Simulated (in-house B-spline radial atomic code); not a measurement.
**Rg²⁺: density, ELF and screening along the radius**

Aim: the shell structure of Rg²⁺ in the radial density, the electron localisation function and the screened nuclear charge, under several settings.

Program: in-house B-spline radial atomic code version 1. Level of theory: several methods, spin-polarised, as named in each step; spherical all-electron atom at the radial basis limit. These are calculated values, not measurements, unless marked.

## 1. Starting point

| Property | Result |
| --- | --- |
| element | roentgenium (Z = 111) |
| charge | +2 |
| electrons | 109 |
| configuration | [Rn] 5f14 6d7 7s2 |
| nucleus | point (non-relativistic runs) or finite (X2C runs) |

The outer shells:

[Rn] 5f14 6d7 7s2
```
[Rn] core
5f [↑↓][↑↓][↑↓][↑↓][↑↓][↑↓][↑↓]
6d [↑↓][↑↓][↑ ][↑ ][↑ ]
7s [↑↓]
```

Where spins are not typed, each open shell is filled with up spins first.

The configuration is taken from the isoelectronic series, and need not be the lowest at this charge.

## 2. BLYP, non-rel., [Rn] 5f14 6d7 7s2

Settings, as recorded:

```ini
Z = 111
electrons = 109.0
configuration = [Rn] 5f14 6d7 7s2
hamiltonian = nr
method = b88,lyp
spin_polarised = True
```

Started as:

```
> python run_scf.py task.json out
```

One command runs all members of the session, one after another, from task.json.

From the run's result record (rounded, not every field):

```text
{
  "status": "converged",
  "scf [iteration, energy, orbital gradient]": [
    [1, -40068.4481872, 1.54],
    [2, -40069.0441547, 0.642],
    [3, -40080.813777, 0.0437],
    [4, -40080.865424, 0.0162],
    [5, -40080.8707134, 0.00464],
    [6, -40080.8716068, 0.00119],
    [7, -40080.8716461, 0.000186],
    [8, -40080.8716473, 8.26e-05],
    [9, -40080.8716476, 3.21e-06],
    [10, -40080.8716476, 2.51e-07]
  ],
  "energy [hartree]": {"total": -40080.8716476, "kinetic": 40075.471351, "nuclear": -94920.9503184, "coulomb": 15356.762857, "xc": -592.155537161},
  "orbitals [hartree, bohr; first row names the columns]": [
    ["name", "occ", "eps", "<r>", "<r^2>", "<1/r>", "r_max", "density_at_nucleus", "spin_orbit_zeta"],
    ["1s up", 1.0, -5453.0381, 0.013605, 0.00024719, 110.43, 0.00904, 431060.0, "-"],
    ["1s down", 1.0, -5453.038, 0.013605, 0.00024719, 110.43, 0.00904, 431060.0, "-"],
    ["2s up", 1.0, -983.41378, 0.056555, 0.0037434, 26.395, 0.048665, 49194.0, "-"],
    ["2s down", 1.0, -983.40801, 0.056555, 0.0037435, 26.396, 0.048665, 49194.0, "-"],
    ["2p up", 3.0, -957.38813, 0.047586, 0.002735, 26.453, 0.037575, "-", 146.46],
    ["2p down", 3.0, -957.38358, 0.047586, 0.002735, 26.453, 0.037575, "-", 146.46],
    ["3s up", 1.0, -264.66956, 0.13882, 0.021929, 10.568, 0.13003, 11782.0, "-"],
    ["3s down", 1.0, -264.66719, 0.13882, 0.021928, 10.568, 0.13003, 11782.0, "-"],
    ["3p up", 3.0, -251.39136, 0.13105, 0.019823, 10.545, 0.12136, "-", 34.405],
    ["3p down", 3.0, -251.38917, 0.13105, 0.019823, 10.545, 0.12136, "-", 34.405],
    ["3d up", 5.0, -226.55226, 0.11272, 0.014744, 10.52, 0.093848, "-", 5.9398],
    ["3d down", 5.0, -226.54873, 0.11272, 0.014744, 10.52, 0.093849, "-", 5.9398],
    ["4s up", 1.0, -74.764422, 0.28686, 0.092417, 4.9667, 0.2769, 3418.8, "-"],
    ["4s down", 1.0, -74.761139, 0.28685, 0.092413, 4.9667, 0.2769, 3418.8, "-"],
    ["4p up", 3.0, -68.231089, 0.28376, 0.091059, 4.902, 0.27229, "-", 9.7078],
    ["4p down", 3.0, -68.227511, 0.28376, 0.091055, 4.902, 0.27229, "-", 9.7077],
    ["4d up", 5.0, -55.942353, 0.27487, 0.0865, 4.7786, 0.25812, "-", 1.5677],
    ["4d down", 5.0, -55.937944, 0.27487, 0.086496, 4.7786, 0.25813, "-", 1.5677],
    ["5s up", 1.0, -18.675491, 0.56187, 0.35212, 2.4468, 0.54255, 1000.3, "-"],
    ["5s down", 1.0, -18.667597, 0.56188, 0.35211, 2.4465, 0.5426, 999.94, "-"],
    ["5p up", 3.0, -15.828244, 0.57539, 0.37076, 2.3649, 0.55096, "-", 2.7138],
    ["5p down", 3.0, -15.820357, 0.57537, 0.3707, 2.3647, 0.55102, "-", 2.7129],
    ["4f up", 7.0, -38.62213, 0.25337, 0.073757, 4.6008, 0.21163, "-", 0.37243],
    ["4f down", 7.0, -38.617922, 0.25336, 0.073752, 4.6009, 0.21163, "-", 0.37245],
    ["5d up", 5.0, -10.6567, 0.60808, 0.41799, 2.1891, 0.56887, "-", 0.38987],
    ["5d down", 5.0, -10.648156, 0.6079, 0.41766, 2.1894, 0.56895, "-", 0.3899],
    ["6s up", 1.0, -3.6363061, 1.181, 1.5505, 1.1037, 1.0988, 217.55, "-"],
    ["6s down", 1.0, -3.5792082, 1.1777, 1.5427, 1.1085, 1.0956, 220.21, "-"],
    ["6p up", 3.0, -2.7017882, 1.2782, 1.8243, 1.0125, 1.1676, "-", 0.52148],
    ["6p down", 3.0, -2.639651, 1.2758, 1.8192, 1.0162, 1.1637, "-", 0.52754],
    ["5f up", 7.0, -4.0663191, 0.69821, 0.56481, 1.8484, 0.60759, "-", 0.067981],
    ["5f down", 7.0, -4.0530614, 0.69667, 0.56189, 1.8514, 0.60754, "-", 0.068194],
    ["6d up", 5.0, -1.2345718, 1.6064, 2.9318, 0.79579, 1.3796, "-", 0.050304],
    ["6d down", 2.0, -1.1707007, 1.6195, 2.9901, 0.79168, 1.3778, "-", 0.049939],
    ["7s up", 1.0, -0.77202943, 2.7994, 8.7208, 0.44618, 2.5227, 33.256, "-"],
    ["7s down", 1.0, -0.75032171, 2.8477, 9.0196, 0.43665, 2.5589, 31.153, "-"]
  ],
  "sum_r [bohr^k]": {"-1": 855.1437, "1": 58.5476, "2": 70.36073},
  "density_at_nucleus [bohr^-3]": 993406.7,
  "spin_density_at_nucleus [bohr^-3]": -0.518153,
  "mass_velocity [hartree]": -13264.95,
  "darwin [hartree]": 9223.603,
  "radius_at_0.001 [bohr]": 4.274,
  "radius_enclosing_fraction [bohr]": {"0.5": 0.3213, "0.9": 1.282, "0.99": 2.895},
  "slater [hartree]": {
    "F0(6d up,6d up)": 0.56139,
    "F2(6d up,6d up)": 0.30289,
    "F4(6d up,6d up)": 0.20486,
    "F0(6d up,6d down)": 0.55926,
    "F2(6d up,6d down)": 0.30098,
    "F4(6d up,6d down)": 0.20331,
    "F0(6d up,7s up)": 0.38081,
    "G2(6d up,7s up)": 0.065071,
    "F0(6d up,7s down)": 0.37539,
    "F0(6d down,6d down)": 0.55714,
    "F2(6d down,6d down)": 0.29911,
    "F4(6d down,6d down)": 0.20179,
    "F0(6d down,7s up)": 0.38019,
    "F0(6d down,7s down)": 0.3748,
    "G2(6d down,7s down)": 0.0646,
    "F0(7s up,7s up)": 0.32152,
    "F0(7s up,7s down)": 0.3188,
    "F0(7s down,7s down)": 0.31617
  }
}
```

Wall time 0.15 s (1 thread, shared host).

radius_at_0.001 is where the density falls to 0.001 electrons per bohr³.

The record's radial tables, every 2nd point:

```csv
r (bohr),4πr²n (1/bohr),ELF,screened charge r·V (e),reduced gradient s,4πr²(n↑−n↓)
0.00293,55.97,0.9975,108.5,0.4442,-0.00003
0.00466,96.79,0.9929,107.1,0.4991,-0.00007
0.00742,135.5,0.9650,105.0,0.5865,-0.0001428
0.0118,144.0,0.7434,102.0,0.6725,-0.0001367
0.0188,137.8,0.3428,97.61,0.4900,0.002138
0.0299,184.7,0.5882,91.37,0.2627,0.02219
0.0476,210.0,0.6266,82.95,0.3991,0.1008
0.0758,193.9,0.4248,72.20,0.2487,0.1538
0.121,206.0,0.6233,59.21,0.3464,-0.01022
0.192,163.5,0.4518,45.26,0.1863,0.2617
0.305,120.3,0.5906,31.73,0.5026,-0.0005952
0.486,74.29,0.5674,19.90,0.1555,0.6125
0.774,41.87,0.4619,10.74,0.5476,0.01672
1.23,18.20,0.5981,5.401,0.4663,2.400
1.96,5.471,0.3895,2.880,0.9125,1.430
3.12,1.109,0.3781,2.126,1.463,0.1071
4.96,0.07765,0.5901,2.004,5.268,-0.003685
7.90,0.0003241,0.1264,2.000,48.80,-0.00004
```

## 3. LDA (VWN5), X2C, [Rn] 5f14 6d7 7s2

Settings, as recorded:

```ini
Z = 111
electrons = 109.0
configuration = [Rn] 5f14 6d7 7s2
hamiltonian = x2c
method = lda,vwn
spin_polarised = True
nucleus = fermi
rms_radius = 6.0522139476378785
mass_number = 282
atomic_mass = 282.169343
speed_of_light = 137.035999084
```

Results of the run:

```text
{
  "status": "converged",
  "iterations": 10,
  "energy [hartree]": {"total": -45863.6024773, "kinetic": 64769.8181521, "nuclear": -126394.58453, "coulomb": 16439.5315466, "xc": -678.367646223},
  "orbitals [hartree, bohr; first row names the columns]": [
    ["name", "occ", "eps", "<r>"],
    ["1s up", 1.0, -6840.7395, 0.0089395],
    ["1s down", 1.0, -6840.7395, 0.0089395],
    ["2s up", 1.0, -1385.4126, 0.040677],
    ["2s down", 1.0, -1385.4083, 0.040677],
    ["2p up", 3.0, -1066.8677, 0.040831],
    ["2p down", 3.0, -1066.8637, 0.040831],
    ["3s up", 1.0, -370.83145, 0.1085],
    ["3s down", 1.0, -370.82927, 0.1085],
    ["3p up", 3.0, -285.49452, 0.11685],
    ["3p down", 3.0, -285.49232, 0.11685],
    ["3d up", 5.0, -225.48154, 0.10935],
    ["3d down", 5.0, -225.47828, 0.10935],
    ["4s up", 1.0, -105.74432, 0.23315],
    ["4s down", 1.0, -105.74061, 0.23315],
    ["4p up", 3.0, -77.951543, 0.25888],
    ["4p down", 3.0, -77.947964, 0.25887],
    ["4d up", 5.0, -55.497726, 0.26989],
    ["4d down", 5.0, -55.493641, 0.26989],
    ["5s up", 1.0, -27.65299, 0.46195],
    ["5s down", 1.0, -27.645224, 0.46196],
    ["5p up", 3.0, -18.337023, 0.52923],
    ["5p down", 3.0, -18.329526, 0.52922],
    ["4f up", 7.0, -35.574507, 0.25679],
    ["4f down", 7.0, -35.570645, 0.25678],
    ["5d up", 5.0, -10.289961, 0.60382],
    ["5d down", 5.0, -10.281603, 0.60359],
    ["6s up", 1.0, -5.530878, 0.95284],
    ["6s down", 1.0, -5.4996788, 0.95029],
    ["6p up", 3.0, -3.0489027, 1.1784],
    ["6p down", 3.0, -2.9983373, 1.1746],
    ["5f up", 7.0, -3.2380532, 0.73147],
    ["5f down", 7.0, -3.222892, 0.72939],
    ["6d up", 5.0, -1.0858456, 1.6694],
    ["6d down", 2.0, -1.0260165, 1.6826],
    ["7s up", 1.0, -1.0414074, 2.2511],
    ["7s down", 1.0, -0.99691914, 2.2849]
  ],
  "sum_r [bohr^k]": {"-1": 1236.365, "1": 56.24165, "2": 63.1462}
}
```

Wall time 0.18 s (1 thread, shared host).

Fields along the radius, from the same record (one point in 4):

```
r (bohr)  4πr²n (1/bohr)      ELF  screened charge r·V (e)  reduced gradient s  4πr²(n↑−n↓)
 0.00277           189.7   0.9963                    108.0              0.7983   -0.0001062
 0.00688           179.8   0.8261                    104.5              0.8463   -0.0004400
  0.0171           167.6   0.4088                    97.28              0.3344     0.001360
  0.0425           203.7   0.5394                    83.72              0.4920      0.08494
   0.106           217.8   0.6639                    61.75              0.3657      0.01110
   0.263           152.8   0.6718                    34.97              0.3976      0.08844
   0.654           58.28   0.5819                    13.11              0.4071      0.04586
    1.62           9.338   0.4922                    3.377              0.6773        2.237
    4.04          0.1364  0.08224                    2.006               4.830      0.01250
```

## 4. PBE, X2C, [Rn] 5f14 6d7 7s2

Changes to the settings of step 3:

```diff
@@ -4,3 +4,3 @@
 hamiltonian = x2c
-method = lda,vwn
+method = pbe,pbe
 spin_polarised = True
```

Results of the run:

```text
{
  "status": "converged",
  "iterations": 10,
  "energy [hartree]": {"total": -45890.775596, "kinetic": 64866.247159, "nuclear": -126492.823314, "coulomb": 16441.6482738, "xc": -705.847714785},
  "orbitals [hartree, bohr; first row names the columns]": [
    ["name", "occ", "eps", "<r>"],
    ["1s up", 1.0, -6847.3521, 0.008929],
    ["1s down", 1.0, -6847.3522, 0.008929],
    ["2s up", 1.0, -1386.7461, 0.040641],
    ["2s down", 1.0, -1386.7418, 0.040641],
    ["2p up", 3.0, -1067.0522, 0.040822],
    ["2p down", 3.0, -1067.0482, 0.040822],
    ["3s up", 1.0, -371.19147, 0.10842],
    ["3s down", 1.0, -371.18978, 0.10842],
    ["3p up", 3.0, -285.54615, 0.11681],
    ["3p down", 3.0, -285.54445, 0.11681],
    ["3d up", 5.0, -225.46805, 0.10934],
    ["3d down", 5.0, -225.46492, 0.10934],
    ["4s up", 1.0, -105.87497, 0.23297],
    ["4s down", 1.0, -105.8714, 0.23298],
    ["4p up", 3.0, -77.98889, 0.2587],
    ["4p down", 3.0, -77.98575, 0.2587],
    ["4d up", 5.0, -55.494549, 0.26975],
    ["4d down", 5.0, -55.490798, 0.26975],
    ["5s up", 1.0, -27.653705, 0.46218],
    ["5s down", 1.0, -27.645236, 0.4622],
    ["5p up", 3.0, -18.344174, 0.52935],
    ["5p down", 3.0, -18.336744, 0.52938],
    ["4f up", 7.0, -35.553473, 0.25673],
    ["4f down", 7.0, -35.549876, 0.25672],
    ["5d up", 5.0, -10.292737, 0.60368],
    ["5d down", 5.0, -10.285634, 0.60351],
    ["6s up", 1.0, -5.5134459, 0.95347],
    ["6s down", 1.0, -5.4826971, 0.95025],
    ["6p up", 3.0, -3.0368507, 1.1798],
    ["6p down", 3.0, -2.9812177, 1.1748],
    ["5f up", 7.0, -3.2301471, 0.73133],
    ["5f down", 7.0, -3.2164184, 0.72899],
    ["6d up", 5.0, -1.0790997, 1.6685],
    ["6d down", 2.0, -1.0099956, 1.683],
    ["7s up", 1.0, -1.032165, 2.2516],
    ["7s down", 1.0, -0.98059728, 2.2902]
  ],
  "sum_r [bohr^k]": {"-1": 1237.553, "1": 56.24165, "2": 63.17337}
}
```

Run time: 0.19 s. Hardware: 1 thread, shared host.

The record's radial tables, every 4th point:

```
r (bohr)  4πr²n (1/bohr)      ELF  screened charge r·V (e)  reduced gradient s  4πr²(n↑−n↓)
 0.00277           190.0   0.9963                    108.0              0.7988   -0.0001360
 0.00689           179.7   0.8244                    104.5              0.8471   -0.0005435
  0.0171           167.6   0.4091                    97.28              0.3338    0.0008874
  0.0426           203.3   0.5363                    83.67              0.4924      0.08507
   0.106           217.8   0.6641                    61.75              0.3660      0.01036
   0.263           152.9   0.6722                    34.97              0.3981      0.08735
   0.655           58.20   0.5815                    13.08              0.4087      0.03441
    1.63           9.210   0.4926                    3.348              0.6804        2.240
    4.05          0.1367  0.08383                    2.006               4.751      0.01120
```

## 5. Hartree-Fock, X2C, [Rn] 5f14 6d7 7s2

Changes to the settings of step 4:

```diff
@@ -4,3 +4,3 @@
 hamiltonian = x2c
-method = pbe,pbe
+method = hf
 spin_polarised = True
```

Results of the run:

```text
{
  "status": "converged",
  "iterations": 11,
  "energy [hartree]": {"total": -45874.2486814, "kinetic": 64791.7332628, "nuclear": -126419.291322, "coulomb": 16442.2461915, "exact_exchange": -688.936813303},
  "orbitals [hartree, bohr; first row names the columns]": [
    ["name", "occ", "eps", "<r>"],
    ["1s up", 1.0, -6893.5249, 0.0089236],
    ["1s down", 1.0, -6893.5255, 0.0089236],
    ["2s up", 1.0, -1404.1209, 0.040618],
    ["2s down", 1.0, -1404.112, 0.040618],
    ["2p up", 3.0, -1080.8119, 0.040822],
    ["2p down", 3.0, -1080.8018, 0.040822],
    ["3s up", 1.0, -379.85782, 0.10834],
    ["3s down", 1.0, -379.85556, 0.10834],
    ["3p up", 3.0, -292.61957, 0.11674],
    ["3p down", 3.0, -292.61713, 0.11674],
    ["3d up", 5.0, -231.12624, 0.10941],
    ["3d down", 5.0, -231.11887, 0.10942],
    ["4s up", 1.0, -110.44667, 0.23294],
    ["4s down", 1.0, -110.43762, 0.23295],
    ["4p up", 3.0, -81.801341, 0.25803],
    ["4p down", 3.0, -81.793561, 0.25803],
    ["4d up", 5.0, -58.396513, 0.26899],
    ["4d down", 5.0, -58.383627, 0.26901],
    ["5s up", 1.0, -29.676477, 0.46514],
    ["5s down", 1.0, -29.653052, 0.46521],
    ["5p up", 3.0, -20.094849, 0.53066],
    ["5p down", 3.0, -20.072617, 0.53088],
    ["4f up", 7.0, -37.56439, 0.25607],
    ["4f down", 7.0, -37.559038, 0.25606],
    ["5d up", 5.0, -11.538036, 0.6044],
    ["5d down", 5.0, -11.513356, 0.60488],
    ["6s up", 1.0, -6.2659946, 0.9675],
    ["6s down", 1.0, -6.1703809, 0.95826],
    ["6p up", 3.0, -3.5953991, 1.1926],
    ["6p down", 3.0, -3.3981713, 1.1776],
    ["5f up", 7.0, -3.7999433, 0.73107],
    ["5f down", 7.0, -3.7753158, 0.72577],
    ["6d up", 5.0, -1.3147458, 1.6457],
    ["6d down", 2.0, -1.1977139, 1.6748],
    ["7s up", 1.0, -1.1628939, 2.2638],
    ["7s down", 1.0, -1.0672024, 2.3543]
  ],
  "sum_r [bohr^k]": {"-1": 1236.614, "1": 56.23612, "2": 63.22205}
}
```

It took 0.31 s on 1 thread, shared host.

Fields along the radius, from the same record (one point in 4):

```csv
r (bohr),4πr²n (1/bohr),ELF,screened charge r·V (e),reduced gradient s,4πr²(n↑−n↓)
0.00279,190.3,0.9963,108.0,0.7973,-0.0001801
0.00695,179.1,0.8187,104.4,0.8475,-0.001447
0.0173,169.0,0.4178,97.15,0.3277,-0.002718
0.0432,201.4,0.5204,83.40,0.4924,0.09673
0.108,214.7,0.6522,61.22,0.3774,-0.009571
0.268,148.4,0.6607,34.45,0.4169,0.07114
0.669,56.33,0.5701,12.69,0.4213,-0.06354
1.67,8.677,0.4962,3.238,0.7028,2.257
4.15,0.1171,0.09286,2.005,5.008,-0.002939
```

## 6. r2SCAN, non-rel., [Rn] 5f14 6d7 7s1 7d1

Settings, as recorded:

```ini
Z = 111
electrons = 109.0
configuration = [Rn] 5f14 6d7 7s1 7d1
hamiltonian = nr
method = r2scan
spin_polarised = True
```

Results of the run:

```text
{
  "status": "converged",
  "iterations": 8,
  "energy [hartree]": {"total": -40079.8792558, "kinetic": 40073.3573802, "nuclear": -94905.8502385, "coulomb": 15344.1644854, "xc": -591.550882966},
  "orbitals [hartree, bohr; first row names the columns]": [
    ["name", "occ", "eps", "<r>"],
    ["1s up", 1.0, -5457.3131, 0.013607],
    ["1s down", 1.0, -5457.3128, 0.013607],
    ["2s up", 1.0, -985.75209, 0.056556],
    ["2s down", 1.0, -985.7425, 0.056556],
    ["2p up", 3.0, -959.32973, 0.047598],
    ["2p down", 3.0, -959.32265, 0.047598],
    ["3s up", 1.0, -265.93329, 0.13879],
    ["3s down", 1.0, -265.93088, 0.13879],
    ["3p up", 3.0, -252.49809, 0.13106],
    ["3p down", 3.0, -252.49576, 0.13106],
    ["3d up", 5.0, -227.40532, 0.11278],
    ["3d down", 5.0, -227.40014, 0.11278],
    ["4s up", 1.0, -75.500713, 0.28635],
    ["4s down", 1.0, -75.498132, 0.28635],
    ["4p up", 3.0, -68.873132, 0.28339],
    ["4p down", 3.0, -68.869526, 0.28339],
    ["4d up", 5.0, -56.431421, 0.27473],
    ["4d down", 5.0, -56.425581, 0.27473],
    ["5s up", 1.0, -19.125338, 0.56192],
    ["5s down", 1.0, -19.113938, 0.56206],
    ["5p up", 3.0, -16.219182, 0.57553],
    ["5p down", 3.0, -16.207946, 0.57562],
    ["4f up", 7.0, -38.954021, 0.25339],
    ["4f down", 7.0, -38.947929, 0.25338],
    ["5d up", 5.0, -10.946721, 0.60834],
    ["5d down", 5.0, -10.934684, 0.60821],
    ["6s up", 1.0, -3.8393435, 1.1858],
    ["6s down", 1.0, -3.7602384, 1.1799],
    ["6p up", 3.0, -2.8855033, 1.2817],
    ["6p down", 3.0, -2.7981116, 1.2742],
    ["5f up", 7.0, -4.2414195, 0.69824],
    ["5f down", 7.0, -4.2232006, 0.69635],
    ["6d up", 5.0, -1.3762797, 1.5951],
    ["6d down", 2.0, -1.2724767, 1.5843],
    ["7s up", 1.0, -0.85833498, 2.7594],
    ["7d up", 1.0, -0.35074383, 4.5189]
  ],
  "sum_r [bohr^k]": {"-1": 855.0077, "1": 60.06349, "2": 83.34344}
}
```

It took 0.21 s on 1 thread, shared host.

Meta-GGA runs start from a PBE run whose iterations are not counted.

The record's radial tables, every 4th point:

```
r (bohr)  4πr²n (1/bohr)      ELF  screened charge r·V (e)  reduced gradient s  4πr²(n↑−n↓)
 0.00329           65.19   0.9969                    108.2              0.4553     0.002040
 0.00868           142.7   0.9318                    104.2              0.6217     0.002787
  0.0229           150.3   0.3790                    95.22              0.3354     0.008061
  0.0603           192.2   0.4348                    77.80              0.3816       0.1557
   0.159           162.8   0.3759                    51.09              0.3231       0.1081
   0.418           67.69   0.2848                    23.69              0.2310       0.4853
    1.10           21.16   0.4815                    6.538              0.4207        1.994
    2.90           1.107   0.1371                    2.412               1.373       0.8149
    7.65         0.03252  0.01195                    2.003               5.751      0.03252
```

## 7. The runs side by side

| run | total energy (hartree) | highest level (eV) | radius holding 50 / 90 / 99 % (bohr) | radius at n = 0.001 (bohr) | ELF minima on the full grid (bohr) |
| --- | --- | --- | --- | --- | --- |
| BLYP, non-rel., [Rn] 5f14 6d7 7s2 | -40080.8716 | -20.417 | 0.321 / 1.28 / 2.90 | 4.27 | 0.019, 0.076, 0.15, 0.39, 0.98, 2.5 |
| LDA (VWN5), X2C, [Rn] 5f14 6d7 7s2 | -45863.6025 | -27.128 | 0.311 / 1.24 / 2.63 | 3.88 | 0.014, 0.053, 0.17, 0.41, 0.82 |
| PBE, X2C, [Rn] 5f14 6d7 7s2 | -45890.7756 | -26.683 | 0.311 / 1.24 / 2.63 | 3.89 | 0.014, 0.053, 0.17, 0.33, 0.82 |
| Hartree-Fock, X2C, [Rn] 5f14 6d7 7s2 | -45874.2487 | -29.040 | 0.310 / 1.24 / 2.64 | 3.91 | 0.014, 0.054, 0.14, 0.34, 0.84 |
| r2SCAN, non-rel., [Rn] 5f14 6d7 7s1 7d1 | -40079.8793 | -9.544 | 0.321 / 1.28 / 3.36 | 4.85 | 0.018, 0.077, 0.16, 0.42, 0.86 |

**Reading.** In the first run ELF has 6 minima on the grid, which mark the borders between shells. On the record's full grid the screened charge (r times the electrostatic potential) falls from 110.8 near the nucleus to 2.00 at 10.0 bohr; far out it tends to the net charge, 2. The radius that holds 99 % of the electrons runs from 2.63 bohr (PBE, X2C, [Rn] 5f14 6d7 7s2) to 3.36 bohr (r2SCAN, non-rel., [Rn] 5f14 6d7 7s1 7d1). The grid is coarse (about 26 % a step), so the places of minima are rough. For X2C runs ELF uses the non-relativistic kinetic energy density, and the fields carry no picture-change correction.
